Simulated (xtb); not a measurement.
**GFN1-xTB (GBSA ch2cl2, surface grid tight) run of C2H6BrFGe (SMILES F[CH]([GeH3])CBr)**

We compute a geometry optimisation of C2H6BrFGe. 

Program for the calculation: xtb 6.7.1.

1 further run of the same task is left out (set aside as unsound or not needed).

**1. The molecule**

C2H6BrFGe: 11 atoms, total charge 0, spin state singlet. As SMILES, `F[CH]([GeH3])CBr`. Geometry: optimised at GFN1-xTB. This is one conformer, not always the lowest. The run starts from this shape.

Bond lengths: F1–C2 1.381 Å, C2–Ge3 1.987 Å, C2–C4 1.505 Å, C4–Br5 1.959 Å, C2–H6 1.103 Å, Ge3–H7 1.495 Å, Ge3–H8 1.494 Å, Ge3–H9 1.492 Å, C4–H10 1.093 Å, C4–H11 1.090 Å. Some angles: F1–C2–Ge3 106.8°, F1–C2–C4 108.9°, Ge3–C2–C4 113.5°, C2–C4–Br5 111.5°, F1–C2–H6 105.7°, Ge3–C2–H6 111.5°, C4–C2–H6 110.1°, C2–Ge3–H7 110.4°, C2–Ge3–H8 111.6°, C2–Ge3–H9 109.9°.

**2. A geometry optimisation at GFN1-xTB (GBSA ch2cl2, surface grid tight)**

File .CHRG:

```
0
```

File .UHF:

```
0
```

File input.inp:

```
$gbsa
   gbsagrid=tight
$end
```

File coord:

```
$coord
     -3.301294847937     -0.933430219259      0.147077384280  f
     -1.007148435381      0.169678508730      0.723028112543  c
      1.584081821229     -2.540755671821      0.513230718187  ge
     -0.541482123750      2.322794660606     -1.075027397777  c
     -2.982554742497      5.061707013855     -0.574968070679  br
     -1.200996541245      0.891383812986      2.668104315359  h
      4.044788694410     -1.638222474699      1.570116745168  h
      2.025710816554     -3.349331686025     -2.155931843802  h
      0.737087674910     -4.792591116447      1.984609273343  h
      1.343462993780      3.107522331118     -0.767909108003  h
     -0.701655310074      1.701207046433     -3.032349025881  h
$end
```

Started as:

```
$ xtb coord --gbsa ch2cl2 -o -I input.inp --gfn 1 | tee coord.out
```

The program printed:

```text
* xtb version 6.7.1
   ID    Z sym.   atoms
    1    9 f      1
    2    6 c      2, 4
    3   32 ge     3
    4   35 br     5
    5    1 h      6-11

           -------------------------------------------------
          |                Calculation Setup                |
           -------------------------------------------------

          program call               : xtb coord --gbsa ch2cl2 -o -I input.inp --gfn 1
          coordinate file            : coord
          omp threads                :                     1

           -------------------------------------------------
          |                 G F N 1 - x T B                 |
           -------------------------------------------------

      * Hamiltonian:
        H0-scaling (s, p, d)           1.850000    2.250000    2.000000
        zeta-weighting                 0.000000
      * Dispersion:
        s8                             2.400000
        a1                             0.630000
        a2                             5.000000
        s9                             0.000000
      * Repulsion:
        kExp                           1.500000
        rExp                           1.000000
      * Coulomb:
        alpha                          2.000000
        third order                    atomic
        anisotropic                    false
      * Halogen bond correction:
        rad-scale                      1.300000
        damping                        0.440000

      * Solvation model:               GBSA
        Solvent                        ch2cl2
        Parameter file                 internal GFN1-xTB/GBSA
        Dielectric constant                7.0000E+00
        Reference state                gsolv [1 M gas/solution]
        Free energy shift                  3.5459E-03 Eh       2.2251E+00 kcal/mol
        Temperature                        2.9815E+02 K
        Density                            1.3300E+00 kg/L
        Solvent mass                       8.4930E+01 g/mol
        Interaction kernel             Still
        Born radius scaling (c1)           1.4929E+00
        Born radii integrator          GBOBC
        Born offset                        6.4057E-02 a0       1.2105E-01 AA
        H-bond correction              false
        Ion screening                  false
        Surface tension                    1.0000E-05 Eh       1.5569E+01 dyn/cm
        Grid points                               974 per atom

          ...................................................
          :                      SETUP                      :
          :.................................................:
          :  # basis functions                  44          :
          :  # atomic orbitals                  42          :
          :  # shells                           24          :
          :  # electrons                        32          :
          :  # halogen bonds                     0          :
          :  max. iterations                   250          :
          :  Hamiltonian                  GFN1-xTB          :
          :  restarted?                      false          :
          :  GBSA solvation                   true          :
          :  PC potential                    false          :
          :  electronic temp.          300.0000000     K    :
          :  accuracy                    1.0000000          :
          :  -> integral cutoff          0.2500000E+02      :
          :  -> integral neglect         0.1000000E-07      :
          :  -> SCF convergence          0.1000000E-05 Eh   :
          :  -> wf. convergence          0.2000000E-04 e    :
          :  Broyden damping             0.4000000          :
          :  net charge                          0          :
          :  unpaired electrons                  0          :
          ...................................................

 iter      E             dE          RMSdq      gap      omega  full diag
   1    -18.1470398 -0.181470E+02  0.607E+00    4.78       0.0  T
   2    -18.2275531 -0.805133E-01  0.351E+00    3.56       1.0  T
   3    -18.2136350  0.139181E-01  0.171E+00    4.82       1.0  T
[... 8 lines of this table left out ...]
  12    -18.2450052 -0.314770E-11  0.122E-05    4.67    2468.2  T

   *** convergence criteria satisfied after 12 iterations ***

         #    Occupation            Energy/Eh            Energy/eV
      -------------------------------------------------------------
         1        2.0000           -0.8608098             -23.4238
       ...           ...                  ...                  ...
        10        2.0000           -0.5212727             -14.1846
        11        2.0000           -0.5055472             -13.7566
        12        2.0000           -0.4906683             -13.3518
[... 8 lines of this table left out ...]
        21                         -0.2142866              -5.8310
       ...                                ...                  ...
        42                          0.5180048              14.0956
      -------------------------------------------------------------
                  HL-Gap            0.1717012 Eh            4.6722 eV
             Fermi-level           -0.3500481 Eh           -9.5253 eV

[... 12 lines left out ...]
         :: total energy             -18.143018313182 Eh    ::
[... 44 lines left out ...]
          :   energy convergence         0.5000000E-05 Eh   :
          :   grad. convergence          0.1000000E-02 Eh/α :
[... 26 lines left out ...]
 * total energy  :   -18.1430183 Eh     change       -0.2557954E-11 Eh
[... 18 lines left out ...]
 * total energy  :   -18.1430710 Eh     change       -0.5270909E-04 Eh
[... 17 lines left out ...]
 * total energy  :   -18.1430872 Eh     change       -0.1620335E-04 Eh
[... 17 lines left out ...]
 * total energy  :   -18.1430907 Eh     change       -0.3448263E-05 Eh
[... 4 lines left out ...]
   *** GEOMETRY OPTIMIZATION CONVERGED AFTER 4 ITERATIONS ***
[... 2 lines left out ...]
 total energy gain   :        -0.0000724 Eh       -0.0454 kcal/mol
[... 15 lines left out ...]
 final structure:
[... 38 lines left out ...]
          |                Final Singlepoint                |
[... 19 lines left out ...]
          :  -> SCF convergence          0.1000000E-05 Eh   :
          :  -> wf. convergence          0.2000000E-04 e    :
[... 10 lines left out ...]
   *** convergence criteria satisfied after 3 iterations ***
[... 16 lines left out ...]
 SCC (total)                   0 d,  0 h,  0 min,  0.010 sec
 SCC setup                      ...        0 min,  0.000 sec (  4.574%)
 Dispersion                     ...        0 min,  0.000 sec (  0.303%)
 classical contributions        ...        0 min,  0.000 sec (  0.107%)
 integral evaluation            ...        0 min,  0.003 sec ( 29.228%)
 iterations                     ...        0 min,  0.001 sec (  9.805%)
 molecular gradient             ...        0 min,  0.005 sec ( 54.479%)
 printout                       ...        0 min,  0.000 sec (  1.415%)

         :::::::::::::::::::::::::::::::::::::::::::::::::::::
         ::                     SUMMARY                     ::
         :::::::::::::::::::::::::::::::::::::::::::::::::::::
         :: total energy             -18.143090673889 Eh    ::
         :: total w/o Gsasa/hb       -18.135850826740 Eh    ::
         :: gradient norm              0.000577874995 Eh/a0 ::
         :: HOMO-LUMO gap              4.660183936996 eV    ::
         ::.................................................::
         :: SCC energy               -18.244591948556 Eh    ::
         :: -> electrostatic           0.044658928236 Eh    ::
         :: -> Gsolv                  -0.011859381601 Eh    ::
         ::    -> Gelec               -0.004619534451 Eh    ::
         ::    -> Gsasa               -0.010785723779 Eh    ::
         ::    -> Ghb                  0.000000000000 Eh    ::
         ::    -> Gshift               0.003545876630 Eh    ::
         :: repulsion energy           0.105464823563 Eh    ::
         :: dispersion energy         -0.003963548896 Eh    ::
         :: halogen bond corr.         0.000000000000 Eh    ::
         :: add. restraining           0.000000000000 Eh    ::
         :: total charge              -0.000000000000 e     ::
         :::::::::::::::::::::::::::::::::::::::::::::::::::::

           -------------------------------------------------
          |                Property Printout                |
           -------------------------------------------------

    * Orbital Energies and Occupations

         #    Occupation            Energy/Eh            Energy/eV
      -------------------------------------------------------------
         1        2.0000           -0.8582909             -23.3553
       ...           ...                  ...                  ...
         4        2.0000           -0.6635267             -18.0555
         5        2.0000           -0.6325303             -17.2120
         6        2.0000           -0.5978728             -16.2689
[... 20 lines of this table left out ...]
        27                         -0.0939664              -2.5570
       ...                                ...                  ...
        42                          0.5175442              14.0831
      -------------------------------------------------------------
                  HL-Gap            0.1712586 Eh            4.6602 eV
             Fermi-level           -0.3504005 Eh           -9.5349 eV

  Mulliken/CM5 charges         n(s)   n(p)   n(d)
     1f    -0.28755 -0.31387   1.820  5.467  0.000
     2c     0.14351  0.11371   1.095  2.762  0.000
     3ge    0.13565 -0.07760   1.448  2.135  0.281
[... 7 lines of this table left out ...]
    11h     0.05320  0.10942   0.947  0.000  0.000

Wiberg/Mayer (AO) data.
largest (>0.10) Wiberg bond orders for each atom

 ---------------------------------------------------------------------------
     #   Z sym  total        # sym  WBO       # sym  WBO       # sym  WBO
 ---------------------------------------------------------------------------
     1   9 f    1.050 --     2 c    0.872     3 ge   0.117
     2   6 c    3.820 --     4 c    1.032     6 h    0.943     3 ge   0.874
                             1 f    0.872
     3  32 ge   3.876 --     7 h    0.912     8 h    0.912     9 h    0.910
                             2 c    0.874     1 f    0.117
     4   6 c    3.975 --     2 c    1.032    11 h    0.972    10 h    0.963
                             5 br   0.941
     5  35 br   1.019 --     4 c    0.941
     6   1 h    1.018 --     2 c    0.943
     7   1 h    0.996 --     3 ge   0.912
     8   1 h    0.996 --     3 ge   0.912
     9   1 h    0.992 --     3 ge   0.910
    10   1 h    1.009 --     4 c    0.963
    11   1 h    1.011 --     4 c    0.972
 ---------------------------------------------------------------------------

Topologies differ in total number of bonds
Writing topology from bond orders to xtbtopo.mol

 dipole moment from electron density (au)
     X       Y       Z
   1.1232   0.1068   0.0716  total (Debye):    2.873

           -------------------------------------------------
          |                Geometry Summary                 |
           -------------------------------------------------

      molecular mass/u    :      201.5985974
   center of mass at/Å    :       -0.5245691       0.5951927      -0.0297358
  moments of inertia/u·Å² :        0.7523270E+02   0.8999325E+03   0.9536721E+03
rotational constants/cm⁻¹ :        0.2240732E+00   0.1873211E-01   0.1767655E-01

 * 10 selected distances

     #   Z          #   Z                                           value/Å
     1   9 f        2   6 c                                       1.3904697
     2   6 c        3  32 ge                                      1.9917756 (max)
     2   6 c        4   6 c                                       1.5038701
     4   6 c        5  35 br                                      1.9625405
     2   6 c        6   1 h                                       1.1018818
     3  32 ge       7   1 h                                       1.4924400
     3  32 ge       8   1 h                                       1.4940779
     3  32 ge       9   1 h                                       1.4939750
     4   6 c       10   1 h                                       1.0918156
     4   6 c       11   1 h                                       1.0901415 (min)

 * 6 distinct bonds (by element types)

   Z      Z             #   av. dist./Å        max./Å        min./Å
   1 H    6 C           3     1.0946130     1.1018818     1.0901415
   6 C    6 C           1     1.5038701     1.5038701     1.5038701
   6 C    9 F           1     1.3904697     1.3904697     1.3904697
   1 H   32 Ge          3     1.4934976     1.4940779     1.4924400
   6 C   32 Ge          1     1.9917756     1.9917756     1.9917756
   6 C   35 Br          1     1.9625405     1.9625405     1.9625405

optimized geometry written to: xtbopt.coord

           -------------------------------------------------
          | TOTAL ENERGY              -18.143090673889 Eh   |
          | GRADIENT NORM               0.000577874995 Eh/α |
          | HOMO-LUMO GAP               4.660183936996 eV   |
           -------------------------------------------------

------------------------------------------------------------------------
------------------------------------------------------------------------
 total:
 * wall-time:     0 d,  0 h,  0 min,  0.074 sec
 *  cpu-time:     0 d,  0 h,  0 min,  0.074 sec
 * ratio c/w:     1.000 speedup
 SCF:
 * wall-time:     0 d,  0 h,  0 min,  0.013 sec
 *  cpu-time:     0 d,  0 h,  0 min,  0.013 sec
 * ratio c/w:     1.000 speedup
 ANC optimizer:
 * wall-time:     0 d,  0 h,  0 min,  0.054 sec
 *  cpu-time:     0 d,  0 h,  0 min,  0.054 sec
 * ratio c/w:     1.000 speedup
```

Standard error:

```text
normal termination of xtb
```

Run time: 0.096 s. Hardware: 1 thread of Intel Xeon at 2.70GHz, shared host.

Step by step:

```tsv
step	energy from the first frame kept (eV)
0	0.0000
1	-0.0014
2	-0.0019
3	-0.0020
```

After the run. Bond lengths: F1–C2 1.390 Å, C2–Ge3 1.992 Å, C2–C4 1.504 Å, C4–Br5 1.963 Å, C2–H6 1.102 Å, Ge3–H7 1.492 Å, Ge3–H8 1.494 Å, Ge3–H9 1.494 Å, C4–H10 1.092 Å, C4–H11 1.090 Å. Some angles: F1–C2–Ge3 107.1°, F1–C2–C4 108.9°, Ge3–C2–C4 113.7°, C2–C4–Br5 111.6°, F1–C2–H6 105.4°, Ge3–C2–H6 111.2°, C4–C2–H6 110.1°, C2–Ge3–H7 109.8°, C2–Ge3–H8 111.5°, C2–Ge3–H9 109.8°.

**3. What came out**

At GFN1-xTB (GBSA ch2cl2, surface grid tight):

| quantity | value |
| --- | --- |
| total energy at the end | -18.14309 Eh |
| dipole moment | 2.87 D |
| HOMO energy | -11.87 eV |
| LUMO energy | -7.20 eV |
| HOMO–LUMO gap | 4.66 eV |
| dispersion energy | -10.41 kJ/mol |
| solvent term in the energy | -31.1 kJ/mol |

What this shows: At the final geometry: Bond lengths: F1–C2 1.390 Å, C2–Ge3 1.992 Å, C2–C4 1.504 Å, C4–Br5 1.963 Å, C2–H6 1.102 Å, Ge3–H7 1.492 Å, Ge3–H8 1.494 Å, Ge3–H9 1.494 Å, C4–H10 1.092 Å, C4–H11 1.090 Å. Some angles: F1–C2–Ge3 107.1°, F1–C2–C4 108.9°, Ge3–C2–C4 113.7°, C2–C4–Br5 111.6°, F1–C2–H6 105.4°, Ge3–C2–H6 111.2°, C4–C2–H6 110.1°, C2–Ge3–H7 109.8°, C2–Ge3–H8 111.5°, C2–Ge3–H9 109.8°. The optimisation took 4 steps and changed the energy by -0.002 eV.
